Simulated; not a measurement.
# La2Ge3O9: the cost of one run

Program: an electronic-structure code. Level of theory: DFT, PBE, plane-wave PAW, default files, scalar-relativistic, as far as a step names no other. These are calculated values, not measurements.

## (1) The starting structure

Symmetry: P-1, No. 2, triclinic system. Conventional cell: a = 5.741 Å, b = 7.720 Å, c = 8.836 Å, α = 108.12°, β = 108.29°, γ = 91.36°. La (site symmetry 1) is surrounded by 9 O at 2.33 to 2.80 Å. La (site symmetry 1) is surrounded by 9 O at 2.36 to 2.94 Å. Ge (site symmetry 1) has 6 O at 1.87 to 2.00 Å as nearest neighbours. Ge (site symmetry 1) is surrounded by 5 O at 1.79 to 1.94 Å. Ge (site symmetry 1) is surrounded by 4 O at 1.72 to 1.78 Å. O (site symmetry 1) is surrounded by 2 Ge at 1.91 to 1.94 Å and 2 La at 2.52 to 2.64 Å. Around O (site symmetry 1) lie 2 Ge at 1.87 to 1.88 Å. O (site symmetry 1) has 3 Ge at 1.86 to 2.00 Å as nearest neighbours. Only part of the 14 independent sites is listed.

Structure file:

```
CELL_PARAMETERS angstrom
5.74073 0.00000 0.00000
-0.18307 7.71829 0.00000
-2.77245 -2.81412 7.90397
ATOMIC_POSITIONS crystal
La 0.86784 0.79975 0.78235
La 0.13216 0.20025 0.21765
La 0.19198 0.81857 0.41671
La 0.80802 0.18143 0.58329
Ge 0.76233 0.48765 0.99837
Ge 0.23767 0.51235 0.00163
Ge 0.57270 0.92606 0.14540
Ge 0.42730 0.07394 0.85460
Ge 0.66177 0.51766 0.33913
Ge 0.33823 0.48234 0.66087
O 0.70793 0.00705 0.99975
O 0.29207 0.99295 0.00025
O 0.01143 0.67578 0.04541
O 0.98857 0.32422 0.95459
O 0.53238 0.67237 0.04569
O 0.46762 0.32763 0.95431
O 0.86744 0.48492 0.22138
O 0.13256 0.51508 0.77862
O 0.60615 0.32362 0.38525
O 0.39385 0.67638 0.61475
O 0.87801 0.98842 0.29986
O 0.12199 0.01158 0.70014
O 0.35074 0.53512 0.23103
O 0.64926 0.46488 0.76897
O 0.57713 0.02868 0.69613
O 0.42287 0.97132 0.30387
O 0.81426 0.72069 0.49566
O 0.18574 0.27931 0.50434
```

## (2) Single point at the given positions

input.yaml

```yaml
crystal:
  lattice:
    - [5.7407276801, 0.0, 0.0]
    - [-0.1830707492, 7.7182854746, 0.0]
    - [-2.7724534587, -2.8141237163, 7.9039723088]
  atoms:
    - { symbol: La, position: [0.86784241, 0.79975285, 0.7823543] }
    - { symbol: La, position: [0.13215759, 0.20024715, 0.2176457] }
    - { symbol: La, position: [0.1919753, 0.81856737, 0.41671211] }
    - { symbol: La, position: [0.8080247, 0.18143263, 0.58328789] }
    - { symbol: Ge, position: [0.7623305, 0.48765091, 0.99837259] }
    - { symbol: Ge, position: [0.2376695, 0.51234909, 0.00162741] }
    - { symbol: Ge, position: [0.57270147, 0.92606184, 0.14539722] }
    - { symbol: Ge, position: [0.42729853, 0.07393816, 0.85460278] }
    - { symbol: Ge, position: [0.66177313, 0.51765817, 0.33912805] }
    - { symbol: Ge, position: [0.33822687, 0.48234183, 0.66087195] }
    - { symbol: O, position: [0.70793209, 0.00704897, 0.99975143] }
    - { symbol: O, position: [0.29206791, 0.99295103, 0.00024857] }
    - { symbol: O, position: [0.01142518, 0.67577818, 0.04541041] }
    - { symbol: O, position: [0.98857482, 0.32422182, 0.95458959] }
    - { symbol: O, position: [0.53238009, 0.67236799, 0.04569116] }
    - { symbol: O, position: [0.46761991, 0.32763201, 0.95430884] }
    - { symbol: O, position: [0.86743881, 0.48492445, 0.22137917] }
    - { symbol: O, position: [0.13256119, 0.51507555, 0.77862083] }
    - { symbol: O, position: [0.60615247, 0.32361625, 0.38524627] }
    - { symbol: O, position: [0.39384753, 0.67638375, 0.61475373] }
    - { symbol: O, position: [0.87801436, 0.98841974, 0.29986193] }
    - { symbol: O, position: [0.12198564, 0.01158026, 0.70013807] }
    - { symbol: O, position: [0.35074333, 0.53511813, 0.23103079] }
    - { symbol: O, position: [0.64925667, 0.46488187, 0.76896921] }
    - { symbol: O, position: [0.57712752, 0.02867985, 0.6961317] }
    - { symbol: O, position: [0.42287248, 0.97132015, 0.3038683] }
    - { symbol: O, position: [0.81425889, 0.72068564, 0.49566413] }
    - { symbol: O, position: [0.18574111, 0.27931436, 0.50433587] }
kpoints:
  mp_grid: { grid: [4, 3, 3] }
scf:
  occupations: { method: fermi_dirac, width: 0.02 }
hamiltonian:
  xc: pbe
  pseudopotentials: { kind: paw }
output:
  forces: true
  stress: true
  populations: true
  efg:
    quadrupole_moments_barn: { La: 0.206, Ge: -0.196, O: -0.02558 }
    contact_densities: true
  write_density: true
  write_potential: true
  elf: true
  volumetric_format: npy
```

On the command line:

```sh
dft run input.yaml --threads 1 --pin off --max-ram 3072MiB --backend cpu --events-out ev --progress --plain --runs-dir out
```

What time and memory should one allow on 1 thread of an x86-64 CPU, shared host?

About 75 s, with a peak of 1.2 GiB.
